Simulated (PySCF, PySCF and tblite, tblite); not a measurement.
# C₇H₉BrO₂: conformers and averaged spectra, part 3 of 3

PySCF and tblite. Atoms count from 0. Earlier steps stand in the parts before.

### Step 9. Shieldings, conformer 1: PBE0/pcSseg-1

The job: settings as JSON, then the geometry in Å.

```
{"job": {"xc": "PBE0", "basis": "pcSseg-1", "scf": {"conv": 0.001, "max_cycle": 58}, "kind": "nmr", "pop": false}, "charge": 0, "multiplicity": 1}
O     -2.112392     1.745238     1.804463
C     -1.519437     1.004774     1.067789
C     -2.223551     0.248315    -0.043109
C     -1.398122    -0.865294    -0.675282
C      0.016591    -0.349548    -0.901437
C      0.616843    -0.008165     0.463988
C      1.967507     0.630314     0.327414
C      3.104347    -0.020934     0.162535
Br     3.211806    -1.907405     0.075378
O     -0.193392     0.893721     1.212560
H     -2.479357     1.000649    -0.795975
H     -3.164461    -0.125647     0.363094
H     -1.366583    -1.734778    -0.014736
H     -1.850117    -1.177372    -1.617758
H      0.639064    -1.101879    -1.385216
H     -0.002613     0.544876    -1.528544
H      0.706164    -0.935171     1.051789
H      1.975141     1.709543     0.371696
H      4.062758     0.458015     0.053891
```

The log of the run:

```text
final grid: 162296 points
cycle   1  E = -2995.4738184125  dE =  4.954e-01  |g| = 1.160e+00  |ddm| = 4.124e+00
cycle   2  E = -2995.0779376161  dE =  3.959e-01  |g| = 1.767e+00  |ddm| = 2.060e+00
cycle   3  E = -2995.6211396077  dE = -5.432e-01  |g| = 4.228e-01  |ddm| = 1.651e+00
cycle   4  E = -2995.6490591241  dE = -2.792e-02  |g| = 1.631e-01  |ddm| = 3.679e-01
cycle   5  E = -2995.6534410610  dE = -4.382e-03  |g| = 4.395e-02  |ddm| = 1.404e-01
cycle   6  E = -2995.6537764795  dE = -3.354e-04  |g| = 1.215e-02  |ddm| = 3.983e-02
converged SCF energy = -2995.6537764795

GIAO shielding tensors (ppm)
atom      isotropic    diamagn.    paramagn.     s11        s22        s33       span
  0 O     -132.700     396.639    -529.338   -436.043   -237.310    275.254    711.297
  1 C       16.509     243.633    -227.124    -86.174     58.256     77.446    163.620
  2 C      154.247     251.886     -97.639    141.326    153.186    168.229     26.904
  3 C      163.445     248.814     -85.369    157.760    159.426    173.149     15.389
  4 C      157.216     249.804     -92.589    148.396    158.788    164.464     16.068
  5 C      104.907     244.180    -139.273     83.848     99.715    131.159     47.312
  6 C       38.194     253.060    -214.866    -74.222     55.558    133.245    207.467
  7 C       58.678     249.164    -190.487    -36.869     80.439    132.464    169.333
  8 Br    2164.568    3124.224    -959.656   1611.991   2135.860   2745.853   1133.862
  9 O      111.466     400.059    -288.593    -86.107    199.138    221.368    307.475
 10 H       29.347      29.269       0.079     25.594     27.871     34.577      8.984
 11 H       29.126      28.165       0.961     24.428     27.815     35.137     10.710
 12 H       29.994      30.906      -0.912     25.750     29.193     35.038      9.288
 13 H       29.970      29.753       0.217     24.814     27.993     37.104     12.290
 14 H       29.490      31.136      -1.646     23.856     29.057     35.557     11.702
 15 H       30.468      32.151      -1.683     26.300     30.032     35.071      8.770
 16 H       26.302      30.398      -4.096     21.516     24.688     32.702     11.186
 17 H       25.065      30.337      -5.272     22.999     24.403     27.794      4.796
 18 H       25.271      27.804      -2.533     19.754     26.045     30.012     10.258
```

It took 52 s on 1 thread of Intel Xeon Platinum 8488C, shared host; peak memory 1.2 GiB.

Key values: HOMO -7.60 eV, LUMO -0.54 eV; dipole 4.00 D.

The input is unsound on purpose (SCF threshold far too loose), so these values are not to be used.

### Step 10. Shieldings, conformer 2: PBE0/pcSseg-1

The job: settings as JSON, then the geometry in Å.

```
{"job": {"xc": "PBE0", "basis": "pcSseg-1", "scf": {"conv": 0.001, "max_cycle": 58}, "kind": "nmr", "pop": false}, "charge": 0, "multiplicity": 1}
O     -2.093939     0.712505    -2.172768
C     -1.421878     0.629839    -1.183503
C     -1.921929     0.895929     0.219170
C     -1.523047    -0.213381     1.204572
C     -0.169664    -0.832019     0.832412
C      0.610710     0.129175    -0.075430
C      1.947855    -0.430279    -0.451156
C      3.037438    -0.356655     0.291259
Br     3.078635     0.494842     1.979950
O     -0.118966     0.319430    -1.280580
H     -3.002974     1.022686     0.183400
H     -1.481317     1.847153     0.532436
H     -1.480075     0.207742     2.209899
H     -2.287958    -0.989942     1.203212
H      0.416179    -1.053522     1.723627
H     -0.313463    -1.760700     0.275950
H      0.741717     1.093770     0.438253
H      1.984887    -0.929699    -1.407927
H      3.987986    -0.777623     0.010740
```

The log of the run:

```text
final grid: 162296 points
cycle   1  E = -2995.4765529978  dE =  4.888e-01  |g| = 1.152e+00  |ddm| = 4.156e+00
cycle   2  E = -2995.0989555955  dE =  3.776e-01  |g| = 1.739e+00  |ddm| = 1.937e+00
cycle   3  E = -2995.6218017399  dE = -5.228e-01  |g| = 4.110e-01  |ddm| = 1.544e+00
cycle   4  E = -2995.6480922186  dE = -2.629e-02  |g| = 1.600e-01  |ddm| = 3.475e-01
cycle   5  E = -2995.6523084887  dE = -4.216e-03  |g| = 4.264e-02  |ddm| = 1.322e-01
cycle   6  E = -2995.6526229539  dE = -3.145e-04  |g| = 1.194e-02  |ddm| = 3.826e-02
converged SCF energy = -2995.6526229539

GIAO shielding tensors (ppm)
atom      isotropic    diamagn.    paramagn.     s11        s22        s33       span
  0 O     -130.439     396.917    -527.356   -434.318   -224.080    267.081    701.399
  1 C       12.591     245.220    -232.629    -90.163     54.136     73.800    163.963
  2 C      156.586     252.684     -96.098    140.692    156.091    172.976     32.283
  3 C      167.796     246.619     -78.822    153.300    171.897    178.192     24.891
  4 C      157.018     249.011     -91.994    141.410    159.567    170.076     28.666
  5 C      108.579     245.503    -136.924     84.716     99.994    141.027     56.312
  6 C       39.486     251.670    -212.184    -72.804     55.780    135.481    208.285
  7 C       58.327     249.179    -190.852    -37.210     80.476    131.715    168.924
  8 Br    2160.514    3124.306    -963.792   1609.331   2135.533   2736.677   1127.346
  9 O       99.292     401.707    -302.416    -93.657    194.229    197.303    290.960
 10 H       29.344      28.588       0.755     24.788     27.483     35.761     10.972
 11 H       29.314      30.154      -0.839     25.969     27.964     34.011      8.042
 12 H       29.723      29.433       0.290     24.890     28.457     35.821     10.932
 13 H       29.838      29.297       0.541     24.481     27.799     37.233     12.753
 14 H       29.566      30.750      -1.184     24.198     29.456     35.045     10.848
 15 H       30.232      31.505      -1.273     25.390     29.588     35.718     10.328
 16 H       26.436      31.153      -4.717     21.638     25.184     32.486     10.848
 17 H       24.998      30.228      -5.231     22.797     24.536     27.660      4.864
 18 H       25.268      27.816      -2.547     19.700     26.014     30.090     10.390
```

It took 51 s on 1 thread of Intel Xeon Platinum 8488C, shared host; peak memory 1.2 GiB.

Key values: HOMO -7.63 eV, LUMO -0.58 eV; dipole 3.74 D.

The input is unsound on purpose (SCF threshold far too loose), so these values are not to be used.

### Step 11. Shieldings, conformer 3: PBE0/pcSseg-1

The job: settings as JSON, then the geometry in Å.

```
{"job": {"xc": "PBE0", "basis": "pcSseg-1", "scf": {"conv": 0.001, "max_cycle": 58}, "kind": "nmr", "pop": false}, "charge": 0, "multiplicity": 1}
O     -1.496373    -2.768087    -0.824956
C     -1.120572    -1.648779    -0.604288
C     -1.960972    -0.666539     0.190806
C     -1.207534     0.552755     0.708715
C     -0.309113     1.074247    -0.404650
C      0.682569    -0.027850    -0.786738
C      1.664607    -0.296814     0.322200
C      2.736694     0.428974     0.583647
Br     3.215437     1.966993    -0.407670
O      0.040456    -1.247425    -1.139778
H     -2.439442    -1.221710     0.998861
H     -2.755620    -0.348871    -0.492092
H     -1.915906     1.321269     1.021851
H     -0.600346     0.285536     1.576480
H     -0.909916     1.334776    -1.278375
H      0.241277     1.960520    -0.090691
H      1.233515     0.266176    -1.690181
H      1.466065    -1.171798     0.925376
H      3.425370     0.215878     1.384023
```

The log of the run:

```text
final grid: 162296 points
cycle   1  E = -2995.4719337067  dE =  4.958e-01  |g| = 1.161e+00  |ddm| = 4.108e+00
cycle   2  E = -2995.0799172078  dE =  3.920e-01  |g| = 1.763e+00  |ddm| = 2.080e+00
cycle   3  E = -2995.6196272106  dE = -5.397e-01  |g| = 4.236e-01  |ddm| = 1.651e+00
cycle   4  E = -2995.6476872899  dE = -2.806e-02  |g| = 1.628e-01  |ddm| = 3.722e-01
cycle   5  E = -2995.6520980229  dE = -4.411e-03  |g| = 4.278e-02  |ddm| = 1.424e-01
cycle   6  E = -2995.6524134763  dE = -3.155e-04  |g| = 1.191e-02  |ddm| = 3.857e-02
converged SCF energy = -2995.6524134763

GIAO shielding tensors (ppm)
atom      isotropic    diamagn.    paramagn.     s11        s22        s33       span
  0 O     -142.359     396.749    -539.108   -449.811   -250.385    273.118    722.928
  1 C       15.676     244.484    -228.808    -88.029     54.945     80.111    168.140
  2 C      153.671     251.503     -97.832    140.008    153.493    167.512     27.504
  3 C      165.955     248.821     -82.866    160.819    163.899    173.146     12.326
  4 C      156.863     248.925     -92.062    142.567    156.140    171.881     29.314
  5 C      107.016     243.621    -136.605     84.559     95.960    140.528     55.969
  6 C       37.712     256.041    -218.328    -76.952     55.137    134.952    211.904
  7 C       58.354     249.427    -191.074    -38.386     80.782    132.665    171.051
  8 Br    2149.474    3123.562    -974.088   1577.639   2149.295   2721.487   1143.849
  9 O      110.395     399.563    -289.168    -90.674    178.909    242.951    333.626
 10 H       29.154      29.029       0.125     24.645     27.701     35.116     10.471
 11 H       29.275      28.727       0.548     25.376     27.905     34.544      9.169
 12 H       30.145      29.940       0.204     24.868     28.213     37.354     12.486
 13 H       29.930      31.461      -1.531     25.827     29.864     34.099      8.272
 14 H       29.992      31.345      -1.353     25.713     28.620     35.643      9.930
 15 H       29.483      30.844      -1.361     23.861     28.833     35.755     11.894
 16 H       26.087      29.885      -3.799     20.742     26.909     30.608      9.867
 17 H       25.018      31.499      -6.481     22.145     24.378     28.532      6.387
 18 H       25.250      28.492      -3.242     19.767     26.298     29.685      9.918
```

Run time: 51 s. Hardware: 1 thread of Intel Xeon Platinum 8488C, shared host; peak memory 1.2 GiB.

This run: HOMO -7.63 eV, LUMO -0.74 eV; dipole 4.15 D.

The input is unsound on purpose (SCF threshold far too loose), so these values are not to be used.

### Step 12. The ensemble: properties at PBE0/pcSseg-1 (faulty)

The job: settings as JSON, then the geometry in Å.

```
{"job": {"study": "conf", "smiles": "O=C1CCC[C@@H](/C=C\\Br)O1", "search": {"seed": 1755, "n_embed": 90, "ff_keep": 18, "window": 3.0, "nmax": 4, "temps": [200, 250, 298.15, 350, 400], "t_ref": 298.15, "order": 0.001}, "level": {"nmr": {"xc": "PBE0", "basis": "pcSseg-1", "scf": {"conv": 0.001, "max_cycle": 58}}, "change": "SCF threshold far too loose", "top": 3}, "kind": "conf"}, "charge": 0, "multiplicity": 1}
O     -2.112392     1.745238     1.804463
C     -1.519437     1.004774     1.067789
C     -2.223551     0.248315    -0.043109
C     -1.398122    -0.865294    -0.675282
C      0.016591    -0.349548    -0.901437
C      0.616843    -0.008165     0.463988
C      1.967507     0.630314     0.327414
C      3.104347    -0.020934     0.162535
Br     3.211806    -1.907405     0.075378
O     -0.193392     0.893721     1.212560
H     -2.479357     1.000649    -0.795975
H     -3.164461    -0.125647     0.363094
H     -1.366583    -1.734778    -0.014736
H     -1.850117    -1.177372    -1.617758
H      0.639064    -1.101879    -1.385216
H     -0.002613     0.544876    -1.528544
H      0.706164    -0.935171     1.051789
H      1.975141     1.709543     0.371696
H      4.062758     0.458015     0.053891
```

The log of the run:

```text
conformer  sym    E(xTB)   E(DFT)   G(298.15 K)  weight  dipole/D
    1     C1      0.000    0.000    0.000   0.6228    4.002
    2     C1      0.217    0.613    0.704   0.1898    3.744
    3     C1      0.180    0.477    0.712   0.1874    4.148

mean shielding (ppm) by class
class atoms           200 K      250 K   298.15 K      350 K      400 K
  0 O  0           -133.833   -133.996   -134.081   -134.128    -134.15
  1 C  1             15.945     15.754     15.609     15.487     15.393
  2 C  2            154.429    154.514    154.583    154.644    154.691
  3 C  3            164.299    164.554    164.741    164.895    165.011
  4 C  4            157.143    157.125    157.112    157.102    157.095
  5 C  5            105.627    105.842    105.999     106.13    106.227
  6 C  6             38.271     38.314     38.349      38.38     38.406
  7 C  7             58.591     58.568      58.55     58.537     58.526
  8 Br 8           2161.936   2161.355    2160.97   2160.678   2160.474
  9 O  9            109.931     109.38    108.955    108.592    108.313
 10 H  10            29.319     29.314     29.311     29.308     29.307
 11 H  11            29.169     29.181      29.19     29.197     29.202
 12 H  12            29.985     29.977     29.971     29.964      29.96
 13 H  13            29.949     29.943     29.938     29.933      29.93
 14 H  14            29.571     29.588     29.599     29.607     29.612
 15 H  15            30.299     30.263     30.238      30.22     30.208
 16 H  16            26.286     26.286     26.287     26.288      26.29
 17 H  17            25.051     25.047     25.044     25.041     25.039
 18 H  18            25.267     25.267     25.266     25.266     25.266
```

Run time: 2.6 min. Hardware: 1 thread of Intel Xeon Platinum 8488C, shared host. This counts the runs that the step sums up.

The input of this level is altered on purpose: SCF threshold far too loose. Its averages are a test of that setting.

Against the first level, at 298 K (shifts, ppm; largest changes first):

| atoms | PBE0/pcSseg-1 | PBE0/pcSseg-1 (faulty) | change |
| --- | --- | --- | --- |
| Br8 | 466 | 461 | -5 |
| O0 | 468.6 | 470.2 | +1.6 |
| O9 | 225.6 | 227.1 | +1.5 |
| C5 | 80.1 | 80.9 | +0.9 |
| C3 | 22.9 | 22.2 | -0.7 |
| C2 | 32.9 | 32.3 | -0.5 |
| C7 | 128.8 | 128.4 | -0.4 |
| C1 | 171.0 | 171.3 | +0.3 |
| C4 | 30.1 | 29.8 | -0.3 |
| C6 | 148.8 | 148.6 | -0.2 |

Weights: from PBE0/pcSseg-1 energies 1: 62 %, 2: 19 %, 3: 19 %, 4: 0 %; from PBE0/pcSseg-1 energies 1: 62 %, 2: 19 %, 3: 19 % (with a dispersion term where the level has one and the same thermal terms, so they don't follow from the SCF energies alone). Times: 4.7 min and 2.6 min.

### Step 13. Summary of results

What follows sums up all 3 parts.

| quantity | value |
| --- | --- |
| conformers | 4; the first in weight is no. 1 (C1), 62 % at 298 K |
| root-mean-square dipole | 3.98 D |
| averaged 13C shifts (PBE0/pcSseg-1) | 171.0, 148.8, 128.8, 80.1, 32.9, 30.1, 22.9 ppm |
| averaged 1H shifts (PBE0/pcSseg-1) | 6.68, 6.39, 5.32, 2.58, 2.46, 2.10, 1.86, 1.79, 1.45 ppm |

In words: At 298 K conformer 1 holds 62 % of the ensemble (74 % at 200 K, 55 % at 400 K). Among conformers over 5 %, H15 differs by 1.01 ppm, while the average moves by 0.10 ppm from 200 to 400 K. Spin-orbit coupling is left out, which matters at and beside the heavy atoms. The level with a deliberate fault (SCF threshold far too loose) differs from the sound values by up to 4.9 ppm.
